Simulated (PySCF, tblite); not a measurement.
# C₄H₁₃B₂O₂P: geometry, infrared bands and NMR shifts, part 2 of 2

tblite 0.8.0 and PySCF 2.14.0. Atoms count from 0. The steps go on from the part before.

## (3) Harmonic vibrations with GFN2-xTB

The job: settings as JSON, then the geometry in Å.

```
{"job": {"kind": "ir", "xc": "GFN2-xTB", "basis": "xTB"}, "charge": 0, "multiplicity": 1}
C     -2.572899    -0.494074     1.252017
C     -2.292925     0.516998     0.147709
C     -0.805479     0.894184     0.105208
B      0.158841    -0.313264    -0.245251
P     -0.322114    -1.528356    -1.626406
C      1.492641    -0.542057     0.552303
B      2.626013     0.397343    -0.093868
O      2.837016     1.619378     0.430200
O      3.370291     0.026864    -1.172009
H     -2.011400    -1.409139     1.070115
H     -2.272655    -0.094753     2.218537
H     -3.632222    -0.738505     1.292729
H     -2.586635     0.085090    -0.814201
H     -2.898406     1.412298     0.311302
H     -0.675015     1.663752    -0.664357
H     -0.536038     1.370710     1.050541
H     -0.755746    -0.614688    -2.571325
H      0.931672    -1.675209    -2.201818
H      1.387805    -0.261904     1.598757
H      1.828224    -1.580683     0.505320
H      3.515709     2.128198    -0.015841
H      3.202911    -0.842798    -1.531297
```

What it wrote:

```text
mode    cm-1     km/mol
  1      24.0      0.52
  2      24.6      1.16
  3      38.4      1.83
  4      81.7      0.37
  5      98.8      0.15
  6     141.0      2.70
  7     188.2      4.13
  8     209.9      0.65
  9     234.8      0.19
 10     301.0      1.69
 11     339.1      2.40
 12     346.2      5.46
 13     404.5     31.89
 14     435.6      1.44
 15     489.7     23.50
 16     539.9     87.93
 17     579.2     19.72
 18     627.7    250.11
 19     665.1     14.67
 20     733.2     17.40
 21     740.7     11.82
 22     789.5     35.22
 23     794.8      8.23
 24     845.6     10.10
 25     922.5     12.38
 26     944.8    152.17
 27     949.3     47.42
 28     953.0    185.21
 29    1011.3      2.65
 30    1047.5     45.61
 31    1087.6    150.88
 32    1112.5    157.37
 33    1114.5     67.42
 34    1137.4     73.33
 35    1151.5     24.93
 36    1185.6     15.94
 37    1218.6    427.99
 38    1248.4      3.95
 39    1301.5    368.73
 40    1315.8     16.52
 41    1341.8      3.50
 42    1413.3      2.70
 43    1472.7      3.67
 44    1479.1      1.71
 45    1491.2      0.12
 46    1499.1      2.43
 47    1503.0      1.39
 48    2270.5    138.63
 49    2367.2    190.65
 50    2926.1     28.25
 51    2940.7     55.04
 52    2958.4     36.89
 53    2962.3     47.03
 54    2977.5     51.08
 55    3008.6     28.34
 56    3019.2     58.51
 57    3029.4     50.27
 58    3033.1     32.32
 59    3605.5     14.91
 60    3644.5     11.48
```

Which atoms move in the most intense modes:

| cm⁻¹ | km/mol | atoms |
| --- | --- | --- |
| 628 | 250.1 | H20 61 %, B6 17 %, O7 11 % |
| 945 | 152.2 | H21 41 %, H20 27 %, O8 13 % |
| 953 | 185.2 | H20 32 %, H21 23 %, O7 22 % |
| 1088 | 150.9 | B3 29 %, C5 16 %, C1 14 %, H13 14 % |
| 1112 | 157.4 | H19 29 %, H18 24 %, C5 14 % |
| 1219 | 428.0 | B6 63 %, O8 15 %, H20 11 % |
| 1302 | 368.7 | B6 68 %, O7 17 % |
| 2367 | 190.7 | H16 67 %, H17 30 % |

## (4) NMR shieldings: PBE0/pcSseg-1

The job, as its differences from that of step 3:

```diff
@@ -1,2 +1,2 @@
-{"job": {"kind": "ir", "xc": "GFN2-xTB", "basis": "xTB"}, "charge": 0, "multiplicity": 1}
+{"job": {"kind": "nmr", "xc": "PBE0", "basis": "pcSseg-1"}, "charge": 0, "multiplicity": 1}
 C     -2.572899    -0.494074     1.252017
```

Level: GIAO PBE0/pcSseg-1 NMR shielding, non-relativistic, gas phase.

What it wrote:

```text
coarse grid: 18376 points
cycle   1  E = -701.0274131753  dE =  9.305e-01  |g| = 9.384e-01  |ddm| = 4.037e+00
cycle   2  E = -700.9152751090  dE =  1.121e-01  |g| = 1.234e+00  |ddm| = 1.730e+00
cycle   3  E = -701.2014563739  dE = -2.862e-01  |g| = 8.741e-02  |ddm| = 1.070e+00
cycle   4  E = -701.2028223629  dE = -1.366e-03  |g| = 3.694e-02  |ddm| = 9.550e-02
cycle   5  E = -701.2031306252  dE = -3.083e-04  |g| = 6.830e-03  |ddm| = 3.526e-02
cycle   6  E = -701.2031418970  dE = -1.127e-05  |g| = 2.615e-03  |ddm| = 1.216e-02
cycle   7  E = -701.2031435091  dE = -1.612e-06  |g| = 5.647e-04  |ddm| = 3.431e-03
final grid: 171432 points
cycle   8  E = -701.2725220573  dE = -6.557e-05  |g| = 1.066e-02  |ddm| = 3.909e-02
cycle   9  E = -701.2725047078  dE =  1.735e-05  |g| = 1.391e-02  |ddm| = 2.055e-02
cycle  10  E = -701.2725488502  dE = -4.414e-05  |g| = 1.019e-03  |ddm| = 1.212e-02
cycle  11  E = -701.2725490580  dE = -2.078e-07  |g| = 2.505e-04  |ddm| = 1.114e-03
cycle  12  E = -701.2725490703  dE = -1.227e-08  |g| = 7.177e-05  |ddm| = 2.509e-04
cycle  13  E = -701.2725490712  dE = -9.584e-10  |g| = 2.874e-05  |ddm| = 8.388e-05
converged SCF energy = -701.2725490712

GIAO shielding tensors (ppm)
atom      isotropic    diamagn.    paramagn.     s11        s22        s33       span
  0 C      167.070     248.948     -81.878    154.460    161.386    185.365     30.905
  1 C      160.624     247.953     -87.329    153.131    160.567    168.174     15.043
  2 C      148.451     253.285    -104.834    129.026    148.821    167.507     38.481
  3 B        2.654     195.608    -192.954    -63.585    -48.468    120.016    183.601
  4 P      528.189     970.099    -441.910    483.968    488.571    612.028    128.060
  5 C      152.092     259.199    -107.107    111.365    163.039    181.872     70.507
  6 B       73.031     196.100    -123.070     59.538     67.898     91.656     32.118
  7 O      216.267     385.752    -169.485    118.170    259.396    271.236    153.066
  8 O      197.230     386.469    -189.239     76.644    254.971    260.074    183.430
  9 H       30.976      31.517      -0.541     26.290     31.968     34.670      8.379
 10 H       30.928      30.725       0.203     27.050     29.335     36.398      9.349
 11 H       30.570      27.876       2.694     26.102     27.258     38.350     12.248
 12 H       29.937      32.397      -2.460     26.163     29.581     34.067      7.904
 13 H       29.855      30.312      -0.457     25.082     28.003     36.481     11.400
 14 H       30.223      34.025      -3.802     26.505     28.827     35.338      8.833
 15 H       29.745      35.234      -5.489     25.798     30.105     33.332      7.534
 16 H       29.245      32.498      -3.253     24.228     28.023     35.484     11.256
 17 H       29.904      33.568      -3.664     25.112     28.707     35.894     10.782
 18 H       29.727      34.479      -4.752     27.223     28.162     33.795      6.572
 19 H       30.060      33.964      -3.904     27.844     29.392     32.944      5.100
 20 H       27.706      28.701      -0.995     21.765     22.989     38.362     16.597
 21 H       27.517      33.204      -5.688     21.372     26.052     35.126     13.753
```

It took 95 s on 1 thread of Arm Neoverse N1, shared host; peak memory 1.1 GiB.

The references, computed at this level on geometries of the same kind, shield at (ppm): 1H TMS 31.72, 13C TMS 186.9, 17O H2O 336.1, 31P H3PO4 318.4, 11B BF3·OEt2 100.1. Their shielding less the atom's gives the shift. The references are single molecules in the gas phase, so shifts against H2O, NH3, PH3, H3PO4 or CFCl3 are not on the usual liquid scales and can be off by tens of ppm. Atoms listed in one row are averaged.

```
       atoms                           environment  σ (ppm)  δ (ppm)  δ scaled to CDCl3
          C2                   sp3 CH2 bonded to B    148.5     38.5               35.6
          C5                 sp3 CH2 bonded to 2 B    152.1     34.8               32.1
          C1                               sp3 CH2    160.6     26.3               23.8
          C0                         methyl carbon    167.1     19.9               17.5
    H20, H21     hydrogen on an oxygen bonded to B    27.61     4.11                  –
    H16, H17  hydrogen on a phosphorus bonded to B    29.57     2.14                  –
    H18, H19  hydrogen on an sp3 CH2 bonded to 2 B    29.89     1.82               1.82
    H12, H13                hydrogen on an sp3 CH2    29.90     1.82               1.82
    H14, H15    hydrogen on an sp3 CH2 bonded to B    29.98     1.73               1.74
H9, H10, H11           hydrogen on a methyl carbon    30.82     0.89               0.95
          B3                boron bonded to 2 C, P      2.7     97.4                  –
          B6                boron bonded to C, 2 O     73.0     27.0                  –
          P4           phosphorus bonded to B, 2 H    528.2   -209.8                  –
      O7, O8                 oxygen bonded to B, H    206.7    129.3                  –
```

The scaled column applies a straight-line fit of computed shieldings to shifts measured in CDCl3 (root-mean-square error 0.16 ppm for H, 1.9 ppm for C).

Charges from the same density, by scheme (e):

```
 atoms  Mulliken    IAO  Hirshfeld  ESP fit
    C0     -0.28  -0.41      -0.12    -0.26
    C1     -0.27  -0.23      -0.06     0.07
    C2     -0.40  -0.39      -0.14    -0.39
    B3      0.17   0.12       0.14     0.44
    P4     -0.05   0.07       0.01    -0.39
    C5     -0.62  -0.56      -0.22    -0.66
    B6      0.56   0.53       0.25     0.71
O7, O8     -0.41  -0.55      -0.26    -0.72
```

Mayer bond orders: C0–C1 1.05, C1–C2 1.06, C2–B3 1.01, B3–P4 1.17, B3–C5 1.05, C5–B6 0.92, B6–O7 1.26, B6–O8 1.20.

Orbitals, density, ELF and potential are computed afterwards from the orbital file.

Frontier orbitals at PBE0/pcSseg-1, with the share of their density that lies nearest to each atom:

| orbital | energy (eV) | lies on |
| --- | --- | --- |
| HOMO | -7.23 | P4 57 %; B3 14 %; H16, H17 about 7 % each |
| LUMO | -0.98 | B3 49 %; P4 8 %; B6 8 % |

ELF in a plane through or near 7 of the atoms.

Ten even steps from '0' (0.00) to '9' (1.00):
```
0000000000000000000000000000
0000000000000000000000000000
0000000000000000000000000000
0000000000000000000000000000
0000001365200011000000000000
0000014788500299810000000000
0000026768400499920000000000
0000004886100289810000000000
0000101212321366544520000000
0003677713654598665852330000
0004894773340348345742430000
0002577740024464015310100000
0000048830027886002200000000
0000016403984232410000000000
0000000009995443730000000000
0000000029997458751000000000
0000000006863467630000000000
0000000000000133200000000000
0000000000000000000000000000
0000000000000000000000000000
```
The map spans 12.9 Å across and 10.4 Å up, centred on the molecule. Atoms in the plane (x, y in Å): B3 (-0.2, -0.4), P4 (0.0, -2.2), B6 (-2.6, 0.6), O7 (-2.7, 1.8), O8 (-3.5, -0.4), H15 (0.7, 1.6), H17 (-1.3, -2.6).

On the surface of density 0.002 e/bohr³ the electrostatic potential runs from -1.22 V near O7 to 2.31 V near H21.

## (5) Results

This closing draws on all 2 parts.

| quantity | value |
| --- | --- |
| strongest single infrared mode (GFN2-xTB) | 1219 cm⁻¹, 428 km/mol |
| zero-point energy (GFN2-xTB) | 109.1 kcal/mol |
| 13C shifts against TMS (PBE0/pcSseg-1) | 38.5, 34.8, 26.3, 19.9 ppm |
| 1H shifts against TMS (PBE0/pcSseg-1, means over atoms taken as alike) | 4.11, 2.14, 1.82, 1.82, 1.73, 0.89 ppm |
| 11B shifts against BF3·OEt2 (PBE0/pcSseg-1) | 97.4, 27.0 ppm |
| 31P shifts against H3PO4 (PBE0/pcSseg-1) | -209.8 ppm |
| 17O shifts against H2O (PBE0/pcSseg-1, means over atoms taken as alike) | 129.3 ppm |
| surface potential, least and greatest | -1.22 V and 2.31 V |

What this shows: Over 299 steps the energy fell by 2.827 eV; of the close pairs, B6–O7 changed most, 1.470 to 1.346 Å. No mode is imaginary among the 60: a minimum at this level. The strongest single mode, at 1219 cm⁻¹, moves mainly B6. GFN2-xTB is a fitted tight-binding method: band positions and strengths are rough. Its intensities can rank the bands wrongly. At PBE0/pcSseg-1: Shielding is most anisotropic at B3 (span 184 ppm, paramagnetic term -193 ppm). At PBE0/pcSseg-1, counted by nearest atom on the grid, the HOMO lies on P4 57 %; B3 14 %, the LUMO on B3 49 %; P4 8 %.
